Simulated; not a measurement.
# C6H2O2S2: geometry at several levels, part 2 of 3

Aim: geometry at several levels, for C6H2O2S2, with the cost of each level.

Gaussian bases.

## 4. Relaxation, HF/6-31G*

input.yaml: that of step 3 with these lines changed.

```diff
@@ -16,3 +16,3 @@
 basis:
-  gaussian: { orbitals: STO-3G }
+  gaussian: { orbitals: "6-31G*" }
 hamiltonian:
```

Launch:

```console
dft run input.yaml --threads 4 --pin off --max-ram 10240MiB --backend cpu --events-out ev --progress --plain --runs-dir out
```

What it wrote:

```text
Warning: RAYON_NUM_THREADS=4 ignored (pool sized by the plan → 4); use --threads N
The last accepted step is kept in <dir> (removed where the run ends without a failure and the disk answers)
Engine: dft, aarch64-unknown-linux-gnu
Functional definition: HF
  exchange = exact_x
  correlation = 0
1666 factors; integrals over basis functions are off by at most 3.7e-4 eV
mean field evaluation 1: about -31913.4036 eV, gradient 4.8e1 eV
mean field evaluation 2: about -31913.6020 eV, gradient 4.8e1 eV
mean field evaluation 4: about -31918.8975 eV, gradient 5.7e0 eV
mean field evaluation 8: about -31919.0027 eV, gradient 4.7e-1 eV
mean field -31919.00376518 eV, -1173.0017528925 hartree, gradient 1.8e-5 eV, S^2 0.000000; 0 other end points of the search recorded, 0 dependent functions left out
[... from here on, the SCF cycles and remarks between the steps are left out, and one step in 2 is shown ...]
relax step   1: F+E_penalty+E_count = -31919.00376518 eV  Δ(F+E_penalty+E_count) = +0.000e0 eV  max|allowed force component| = 4.732e0 eV/Å  Δτ_max = 0.0000 Å  (47 SCF iters, accepted)
relax step   2: F+E_penalty+E_count = -31919.49261167 eV  Δ(F+E_penalty+E_count) = -4.888e-1 eV  max|allowed force component| = 6.788e-1 eV/Å  Δτ_max = 0.1948 Å  (42 SCF iters, accepted)
relax step   4: F+E_penalty+E_count = -31919.52555003 eV  Δ(F+E_penalty+E_count) = -6.883e-3 eV  max|allowed force component| = 2.136e-1 eV/Å  Δτ_max = 0.0985 Å  (42 SCF iters, accepted)
relax step   6: F+E_penalty+E_count = -31919.52924700 eV  Δ(F+E_penalty+E_count) = -7.830e-4 eV  max|allowed force component| = 7.326e-2 eV/Å  Δτ_max = 0.0344 Å  (41 SCF iters, accepted)
relax step   8: F+E_penalty+E_count = -31919.53139506 eV  Δ(F+E_penalty+E_count) = -7.414e-4 eV  max|allowed force component| = 1.431e-1 eV/Å  Δτ_max = 0.0657 Å  (42 SCF iters, accepted)
relax step  10: F+E_penalty+E_count = -31919.53282310 eV  Δ(F+E_penalty+E_count) = -7.569e-4 eV  max|allowed force component| = 1.860e-1 eV/Å  Δτ_max = 0.1557 Å  (40 SCF iters, accepted)
relax step  12: F+E_penalty+E_count = -31919.53408228 eV  Δ(F+E_penalty+E_count) = -6.973e-4 eV  max|allowed force component| = 6.165e-2 eV/Å  Δτ_max = 0.0607 Å  (42 SCF iters, accepted)
relax step  14: F+E_penalty+E_count = -31919.53509219 eV  Δ(F+E_penalty+E_count) = -3.239e-4 eV  max|allowed force component| = 5.441e-2 eV/Å  Δτ_max = 0.0592 Å  (42 SCF iters, accepted)
relax step  16: F+E_penalty+E_count = -31919.53568914 eV  Δ(F+E_penalty+E_count) = -2.140e-4 eV  max|allowed force component| = 5.254e-2 eV/Å  Δτ_max = 0.0794 Å  (41 SCF iters, accepted)
relax step  18: F+E_penalty+E_count = -31919.53593512 eV  Δ(F+E_penalty+E_count) = -1.356e-4 eV  max|allowed force component| = 5.685e-2 eV/Å  Δτ_max = 0.0301 Å  (42 SCF iters, accepted)
relax step  20: F+E_penalty+E_count = -31919.53623262 eV  Δ(F+E_penalty+E_count) = -1.976e-4 eV  max|allowed force component| = 8.841e-2 eV/Å  Δτ_max = 0.0113 Å  (42 SCF iters, accepted)
relax step  22: F+E_penalty+E_count = -31919.52581841 eV  Δ(F+E_penalty+E_count) = +1.066e-2 eV  max|allowed force component| = 1.330e0 eV/Å  Δτ_max = 0.1990 Å  (40 SCF iters, rejected (line search))
relax step  24: F+E_penalty+E_count = -31919.53674095 eV  Δ(F+E_penalty+E_count) = -2.498e-4 eV  max|allowed force component| = 5.153e-2 eV/Å  Δτ_max = 0.0464 Å  (41 SCF iters, accepted)
relax step  26: F+E_penalty+E_count = -31919.53675339 eV  Δ(F+E_penalty+E_count) = -1.245e-5 eV  max|allowed force component| = 4.706e-2 eV/Å  Δτ_max = 0.0020 Å  (34 SCF iters, accepted)
relax step  28: F+E_penalty+E_count = -31919.53636912 eV  Δ(F+E_penalty+E_count) = +7.137e-4 eV  max|allowed force component| = 4.789e-1 eV/Å  Δτ_max = 0.1100 Å  (41 SCF iters, rejected (line search))
relax step  30: F+E_penalty+E_count = -31919.53750493 eV  Δ(F+E_penalty+E_count) = -3.880e-4 eV  max|allowed force component| = 8.255e-2 eV/Å  Δτ_max = 0.0549 Å  (42 SCF iters, accepted)
relax step  32: F+E_penalty+E_count = -31919.53786318 eV  Δ(F+E_penalty+E_count) = -3.582e-4 eV  max|allowed force component| = 6.237e-2 eV/Å  Δτ_max = 0.0401 Å  (41 SCF iters, accepted)
relax step  34: F+E_penalty+E_count = -31919.53833192 eV  Δ(F+E_penalty+E_count) = -1.565e-4 eV  max|allowed force component| = 2.640e-1 eV/Å  Δτ_max = 0.0617 Å  (41 SCF iters, accepted)
relax step  36: F+E_penalty+E_count = -31919.53943585 eV  Δ(F+E_penalty+E_count) = -5.429e-4 eV  max|allowed force component| = 8.253e-2 eV/Å  Δτ_max = 0.0526 Å  (42 SCF iters, accepted)
relax step  38: F+E_penalty+E_count = -31919.53952326 eV  Δ(F+E_penalty+E_count) = -8.740e-5 eV  max|allowed force component| = 4.600e-2 eV/Å  Δτ_max = 0.0082 Å  (43 SCF iters, accepted)
relax step  40: F+E_penalty+E_count = -31919.54062148 eV  Δ(F+E_penalty+E_count) = -6.710e-4 eV  max|allowed force component| = 1.641e-1 eV/Å  Δτ_max = 0.0514 Å  (41 SCF iters, accepted)
relax step  42: F+E_penalty+E_count = -31919.54091070 eV  Δ(F+E_penalty+E_count) = +4.102e-4 eV  max|allowed force component| = 4.465e-1 eV/Å  Δτ_max = 0.1449 Å  (41 SCF iters, rejected (line search))
relax step  44: F+E_penalty+E_count = -31919.54146290 eV  Δ(F+E_penalty+E_count) = -1.420e-4 eV  max|allowed force component| = 9.317e-3 eV/Å  Δτ_max = 0.0111 Å  (42 SCF iters, accepted)
relax step  46: F+E_penalty+E_count = -31919.54214881 eV  Δ(F+E_penalty+E_count) = -2.568e-5 eV  max|allowed force component| = 3.262e-1 eV/Å  Δτ_max = 0.0900 Å  (40 SCF iters, accepted)
relax step  48: F+E_penalty+E_count = -31919.54363985 eV  Δ(F+E_penalty+E_count) = -3.856e-4 eV  max|allowed force component| = 4.972e-2 eV/Å  Δτ_max = 0.0354 Å  (42 SCF iters, accepted)
relax step  50: F+E_penalty+E_count = -31919.54367470 eV  Δ(F+E_penalty+E_count) = -3.485e-5 eV  max|allowed force component| = 3.729e-2 eV/Å  Δτ_max = 0.0058 Å  (42 SCF iters, accepted)
relax step  52: F+E_penalty+E_count = -31919.54446316 eV  Δ(F+E_penalty+E_count) = -5.348e-4 eV  max|allowed force component| = 6.217e-2 eV/Å  Δτ_max = 0.0253 Å  (42 SCF iters, accepted)
relax step  54: F+E_penalty+E_count = -31919.54499281 eV  Δ(F+E_penalty+E_count) = -1.773e-4 eV  max|allowed force component| = 1.634e-1 eV/Å  Δτ_max = 0.0713 Å  (39 SCF iters, accepted)
relax step  56: F+E_penalty+E_count = -31919.54561025 eV  Δ(F+E_penalty+E_count) = -2.532e-4 eV  max|allowed force component| = 2.947e-2 eV/Å  Δτ_max = 0.0415 Å  (41 SCF iters, accepted)
relax step  58: F+E_penalty+E_count = -31919.54589731 eV  Δ(F+E_penalty+E_count) = -2.871e-4 eV  max|allowed force component| = 3.026e-2 eV/Å  Δτ_max = 0.0568 Å  (41 SCF iters, accepted)
relax step  60: F+E_penalty+E_count = -31919.54609646 eV  Δ(F+E_penalty+E_count) = -1.992e-4 eV  max|allowed force component| = 3.402e-2 eV/Å  Δτ_max = 0.0472 Å  (40 SCF iters, accepted)
relax step  62: F+E_penalty+E_count = -31919.54640577 eV  Δ(F+E_penalty+E_count) = -1.284e-4 eV  max|allowed force component| = 1.120e-1 eV/Å  Δτ_max = 0.0724 Å  (41 SCF iters, accepted)
relax step  64: F+E_penalty+E_count = -31919.54689676 eV  Δ(F+E_penalty+E_count) = -3.505e-4 eV  max|allowed force component| = 1.819e-2 eV/Å  Δτ_max = 0.0721 Å  (40 SCF iters, accepted)
relax step  66: F+E_penalty+E_count = -31919.54729055 eV  Δ(F+E_penalty+E_count) = -3.938e-4 eV  max|allowed force component| = 4.312e-2 eV/Å  Δτ_max = 0.0948 Å  (42 SCF iters, accepted)
relax step  68: F+E_penalty+E_count = -31919.54781082 eV  Δ(F+E_penalty+E_count) = -2.130e-4 eV  max|allowed force component| = 1.393e-1 eV/Å  Δτ_max = 0.0637 Å  (40 SCF iters, accepted)
relax step  70: F+E_penalty+E_count = -31919.54859428 eV  Δ(F+E_penalty+E_count) = -4.282e-4 eV  max|allowed force component| = 1.977e-1 eV/Å  Δτ_max = 0.1325 Å  (39 SCF iters, accepted)
relax step  72: F+E_penalty+E_count = -31919.54936600 eV  Δ(F+E_penalty+E_count) = -4.346e-4 eV  max|allowed force component| = 8.846e-2 eV/Å  Δτ_max = 0.0528 Å  (40 SCF iters, accepted)
relax step  74: F+E_penalty+E_count = -31919.55035002 eV  Δ(F+E_penalty+E_count) = -2.651e-4 eV  max|allowed force component| = 2.227e-1 eV/Å  Δτ_max = 0.1063 Å  (41 SCF iters, accepted)
relax step  76: F+E_penalty+E_count = -31919.55146645 eV  Δ(F+E_penalty+E_count) = -5.982e-4 eV  max|allowed force component| = 2.942e-2 eV/Å  Δτ_max = 0.0572 Å  (42 SCF iters, accepted)
relax step  78: F+E_penalty+E_count = -31919.55288655 eV  Δ(F+E_penalty+E_count) = -6.112e-4 eV  max|allowed force component| = 1.672e-1 eV/Å  Δτ_max = 0.0698 Å  (42 SCF iters, accepted)
relax step  80: F+E_penalty+E_count = -31919.55407844 eV  Δ(F+E_penalty+E_count) = -4.245e-4 eV  max|allowed force component| = 2.221e-1 eV/Å  Δτ_max = 0.1084 Å  (40 SCF iters, accepted)
relax step  82: F+E_penalty+E_count = -31919.55503699 eV  Δ(F+E_penalty+E_count) = -4.973e-4 eV  max|allowed force component| = 9.540e-2 eV/Å  Δτ_max = 0.0689 Å  (44 SCF iters, accepted)
relax step  84: F+E_penalty+E_count = -31919.55563044 eV  Δ(F+E_penalty+E_count) = -5.934e-4 eV  max|allowed force component| = 5.469e-2 eV/Å  Δτ_max = 0.0939 Å  (45 SCF iters, accepted)
relax step  86: F+E_penalty+E_count = -31919.55626225 eV  Δ(F+E_penalty+E_count) = -2.834e-4 eV  max|allowed force component| = 1.007e-1 eV/Å  Δτ_max = 0.0322 Å  (45 SCF iters, accepted)
relax step  88: F+E_penalty+E_count = -31919.55650001 eV  Δ(F+E_penalty+E_count) = +1.502e-4 eV  max|allowed force component| = 3.032e-1 eV/Å  Δτ_max = 0.1693 Å  (44 SCF iters, rejected (line search))
relax step  90: F+E_penalty+E_count = -31919.55738228 eV  Δ(F+E_penalty+E_count) = -2.701e-4 eV  max|allowed force component| = 1.374e-1 eV/Å  Δτ_max = 0.0965 Å  (43 SCF iters, accepted)
relax step  92: F+E_penalty+E_count = -31919.55794970 eV  Δ(F+E_penalty+E_count) = -2.880e-4 eV  max|allowed force component| = 5.439e-2 eV/Å  Δτ_max = 0.0519 Å  (44 SCF iters, accepted)
relax step  94: F+E_penalty+E_count = -31919.55827954 eV  Δ(F+E_penalty+E_count) = -3.298e-4 eV  max|allowed force component| = 2.760e-2 eV/Å  Δτ_max = 0.0699 Å  (44 SCF iters, accepted)
relax step  96: F+E_penalty+E_count = -31919.55865017 eV  Δ(F+E_penalty+E_count) = -2.163e-4 eV  max|allowed force component| = 6.818e-2 eV/Å  Δτ_max = 0.0125 Å  (45 SCF iters, accepted)
relax step  98: F+E_penalty+E_count = -31919.55860215 eV  Δ(F+E_penalty+E_count) = +2.243e-4 eV  max|allowed force component| = 2.437e-1 eV/Å  Δτ_max = 0.1278 Å  (42 SCF iters, rejected (line search))
relax step 100: F+E_penalty+E_count = -31919.55906063 eV  Δ(F+E_penalty+E_count) = -6.016e-6 eV  max|allowed force component| = 1.631e-1 eV/Å  Δτ_max = 0.0978 Å  (43 SCF iters, accepted)
relax step 102: F+E_penalty+E_count = -31919.55938434 eV  Δ(F+E_penalty+E_count) = -9.301e-5 eV  max|allowed force component| = 2.204e-2 eV/Å  Δτ_max = 0.0250 Å  (46 SCF iters, accepted)
relax step 104: F+E_penalty+E_count = -31919.55962897 eV  Δ(F+E_penalty+E_count) = -1.541e-4 eV  max|allowed force component| = 4.288e-2 eV/Å  Δτ_max = 0.0114 Å  (45 SCF iters, accepted)
relax step 106: F+E_penalty+E_count = -31919.55969316 eV  Δ(F+E_penalty+E_count) = +3.209e-5 eV  max|allowed force component| = 1.424e-1 eV/Å  Δτ_max = 0.1031 Å  (40 SCF iters, rejected (line search))
relax step 108: F+E_penalty+E_count = -31919.55973574 eV  Δ(F+E_penalty+E_count) = +1.126e-4 eV  max|allowed force component| = 1.542e-1 eV/Å  Δτ_max = 0.0978 Å  (41 SCF iters, rejected (line search))
relax step 110: F+E_penalty+E_count = -31919.55997822 eV  Δ(F+E_penalty+E_count) = -4.423e-5 eV  max|allowed force component| = 7.216e-2 eV/Å  Δτ_max = 0.0479 Å  (42 SCF iters, accepted)
relax step 112: F+E_penalty+E_count = -31919.56009035 eV  Δ(F+E_penalty+E_count) = -6.881e-5 eV  max|allowed force component| = 1.471e-2 eV/Å  Δτ_max = 0.0316 Å  (43 SCF iters, accepted)
relax step 114: F+E_penalty+E_count = -31919.56017430 eV  Δ(F+E_penalty+E_count) = -5.603e-5 eV  max|allowed force component| = 2.538e-2 eV/Å  Δτ_max = 0.0084 Å  (34 SCF iters, accepted)
relax step 116: F+E_penalty+E_count = -31919.56024119 eV  Δ(F+E_penalty+E_count) = -4.061e-5 eV  max|allowed force component| = 2.947e-2 eV/Å  Δτ_max = 0.0460 Å  (43 SCF iters, accepted)
relax step 118: F+E_penalty+E_count = -31919.56028359 eV  Δ(F+E_penalty+E_count) = -2.065e-5 eV  max|allowed force component| = 2.776e-2 eV/Å  Δτ_max = 0.0100 Å  (33 SCF iters, accepted)
relax step 120: F+E_penalty+E_count = -31919.56033156 eV  Δ(F+E_penalty+E_count) = -1.656e-5 eV  max|allowed force component| = 1.940e-2 eV/Å  Δτ_max = 0.0441 Å  (41 SCF iters, accepted)
relax step 122: F+E_penalty+E_count = -31919.56035208 eV  Δ(F+E_penalty+E_count) = -9.360e-6 eV  max|allowed force component| = 6.900e-3 eV/Å  Δτ_max = 0.0179 Å  (45 SCF iters, accepted)
relax step 124: F+E_penalty+E_count = -31919.56036119 eV  Δ(F+E_penalty+E_count) = -5.484e-6 eV  max|allowed force component| = 3.001e-3 eV/Å  Δτ_max = 0.0019 Å  (33 SCF iters, accepted)
relax step 126: F+E_penalty+E_count = -31919.56036469 eV  Δ(F+E_penalty+E_count) = -1.566e-6 eV  max|allowed force component| = 6.467e-3 eV/Å  Δτ_max = 0.0169 Å  (46 SCF iters, accepted)
relax step 128: F+E_penalty+E_count = -31919.56036586 eV  Δ(F+E_penalty+E_count) = -5.990e-7 eV  max|allowed force component| = 1.054e-3 eV/Å  Δτ_max = 0.0080 Å  (32 SCF iters, accepted)
relax step 129: F+E_penalty+E_count = -31919.56036596 eV  Δ(F+E_penalty+E_count) = -9.986e-8 eV  max|allowed force component| = 7.366e-4 eV/Å  Δτ_max = 0.0031 Å  (33 SCF iters, accepted)
[... 2 lines left out ...]
mean field -31919.56036596 eV, -1173.0222075938 hartree, gradient 1.4e-5 eV, S^2 0.000000; 1 other end points of the search recorded, 0 dependent functions left out
[... 2 lines left out ...]
Total energy: -31919.56036596 eV, -1173.0222075938 hartree
Atom 0 at    -0.044374    -0.832759     1.576370 Å, force    -0.000158     0.000098     0.000055 eV/Å
Atom 1 at    -0.986387    -1.555873     1.541331 Å, force     0.000202    -0.000138    -0.000111 eV/Å
Atom 2 at    -2.087049    -2.402455     1.502948 Å, force    -0.000125     0.000054     0.000045 eV/Å
Atom 3 at    -3.027839    -3.126253     1.470409 Å, force     0.000096     0.000028    -0.000013 eV/Å
Atom 4 at     0.304112     1.208057    -1.241278 Å, force     0.000023    -0.000025     0.000055 eV/Å
Atom 5 at    -0.613953     0.820879    -1.780649 Å, force     0.000008     0.000056     0.000013 eV/Å
Atom 6 at    -1.882873     0.293276    -2.538146 Å, force    -0.000032    -0.000039    -0.000038 eV/Å
Atom 7 at     2.629858     1.559297     1.136345 Å, force    -0.000261    -0.000384     0.000349 eV/Å
Atom 8 at     3.054286     2.338154     0.431563 Å, force     0.000448     0.000737    -0.000701 eV/Å
Atom 9 at     3.652476     3.419377    -0.535475 Å, force    -0.000211    -0.000358     0.000339 eV/Å
Atom 10 at     0.794278    -0.188140     1.606248 Å, force     0.000009    -0.000053    -0.000009 eV/Å
Atom 11 at    -3.865326    -3.770571     1.441415 Å, force     0.000001     0.000025     0.000016 eV/Å
Dipole moment:    -0.010501     0.034910    -0.068798 e Å
```

Run time: 4.6 min. Hardware: 4 threads of Arm Neoverse V2, shared host; peak memory 0.5 GiB.

Relaxation path:

```
step  E - E(step 1) (eV)  largest force component (eV/Å)
   1              0.0000                          4.7323
   2             -0.4888                          0.6788
   3             -0.5149                          0.4559
   4             -0.5218                          0.2136
   5             -0.5247                          0.1352
   6             -0.5255                          0.0733
   7             -0.5269                          0.1210
   8             -0.5276                          0.1431
   9             -0.5283                          0.1214
  10             -0.5291                          0.1860
  11             -0.5296                          0.1368
  12             -0.5303                          0.0617
  13             -0.5310                          0.0817
  14             -0.5313                          0.0544
  15             -0.5317                          0.0261
  16             -0.5319                          0.0525
  17             -0.5320                          0.0708
  18             -0.5322                          0.0569
  19             -0.5323                          0.1747
  20             -0.5325                          0.0884
  21             -0.5327                          0.0791
  22             -0.5221                          1.3298
  23             -0.5327                          0.0673
  24             -0.5330                          0.0515
  25             -0.5306                          0.7021
  26             -0.5330                          0.0471
  27             -0.5333                          0.0779
  28             -0.5326                          0.4789
  29             -0.5334                          0.0629
  30             -0.5337                          0.0825
  31             -0.5337                          0.3429
  32             -0.5341                          0.0624
  33             -0.5344                          0.0996
  34             -0.5346                          0.2640
  35             -0.5351                          0.1279
  36             -0.5357                          0.0825
  37             -0.5335                          0.6324
  38             -0.5358                          0.0460
  39             -0.5362                          0.2567
  40             -0.5369                          0.1641
  41             -0.5376                          0.0574
  42             -0.5371                          0.4465
  43             -0.5371                          0.1284
  44             -0.5377                          0.0093
  45             -0.5384                          0.1739
  46             -0.5384                          0.3262
  47             -0.5395                          0.0828
  48             -0.5399                          0.0497
  49             -0.5375                          0.4855
  50             -0.5399                          0.0373
  51             -0.5402                          0.2159
  52             -0.5407                          0.0622
  53             -0.5411                          0.0661
  54             -0.5412                          0.1634
  55             -0.5416                          0.0584
  56             -0.5418                          0.0295
  57             -0.5417                          0.1900
  58             -0.5421                          0.0303
  59             -0.5421                          0.1519
  60             -0.5423                          0.0340
  61             -0.5425                          0.0478
  62             -0.5426                          0.1120
  63             -0.5428                          0.0674
  64             -0.5431                          0.0182
  65             -0.5431                          0.2650
  66             -0.5435                          0.0431
  67             -0.5438                          0.1149
  68             -0.5440                          0.1394
  69             -0.5444                          0.1314
  70             -0.5448                          0.1977
  71             -0.5452                          0.1439
  72             -0.5456                          0.0885
  73             -0.5463                          0.1381
  74             -0.5466                          0.2227
  75             -0.5471                          0.1099
  76             -0.5477                          0.0294
  77             -0.5485                          0.1905
  78             -0.5491                          0.1672
  79             -0.5499                          0.1459
  80             -0.5503                          0.2221
  81             -0.5508                          0.1451
  82             -0.5513                          0.0954
  83             -0.5512                          0.3419
  84             -0.5519                          0.0547
  85             -0.5522                          0.1233
  86             -0.5525                          0.1007
  87             -0.5529                          0.0526
  88             -0.5527                          0.3032
  89             -0.5533                          0.0586
  90             -0.5536                          0.1374
  91             -0.5539                          0.0846
  92             -0.5542                          0.0544
  93             -0.5542                          0.2484
  94             -0.5545                          0.0276
  95             -0.5547                          0.1428
  96             -0.5549                          0.0682
  97             -0.5551                          0.0347
  98             -0.5548                          0.2437
  99             -0.5553                          0.0292
 100             -0.5553                          0.1631
 101             -0.5555                          0.0493
 102             -0.5556                          0.0220
 103             -0.5557                          0.1296
 104             -0.5559                          0.0429
 105             -0.5560                          0.0214
 106             -0.5559                          0.1424
 107             -0.5561                          0.0187
 108             -0.5560                          0.1542
 109             -0.5562                          0.0374
 110             -0.5562                          0.0722
 111             -0.5563                          0.0443
 112             -0.5563                          0.0147
 113             -0.5564                          0.0672
 114             -0.5564                          0.0254
 115             -0.5564                          0.0141
 116             -0.5565                          0.0295
 117             -0.5565                          0.0425
 118             -0.5565                          0.0278
 119             -0.5565                          0.0094
 120             -0.5566                          0.0194
 121             -0.5566                          0.0152
 122             -0.5566                          0.0069
 123             -0.5566                          0.0192
 124             -0.5566                          0.0030
 125             -0.5566                          0.0033
 126             -0.5566                          0.0065
 127             -0.5566                          0.0049
 128             -0.5566                          0.0011
 129             -0.5566                          0.0007
```

Step 1 is the start. Steps 22, 25, 28, 31, 37, 42, 43, 49 and more were tried and not accepted.

Before: Bond lengths: C1–C2 1.230 Å, C2–C3 1.369 Å, C3–C4 1.230 Å, O5–C6 1.173 Å, C6–S7 1.573 Å, O8–C9 1.174 Å, C9–S10 1.573 Å, C1–H11 1.081 Å, C4–H12 1.081 Å. Angles: C1–C2–C3 179.1°, C2–C1–H11 179.6°, C2–C3–C4 179.3°, C3–C4–H12 179.8°, O5–C6–S7 179.8°, O8–C9–S10 179.5°.

After: Bond lengths: C1–C2 1.188 Å, C2–C3 1.389 Å, C3–C4 1.187 Å, O5–C6 1.133 Å, C6–S7 1.569 Å, O8–C9 1.133 Å, C9–S10 1.569 Å, C1–H11 1.058 Å, C4–H12 1.057 Å. Angles: C1–C2–C3 179.9°, C2–C1–H11 179.9°, C2–C3–C4 180.0°, C3–C4–H12 180.0°, O5–C6–S7 179.5°, O8–C9–S10 179.5°.

[end of part 2 of 3]
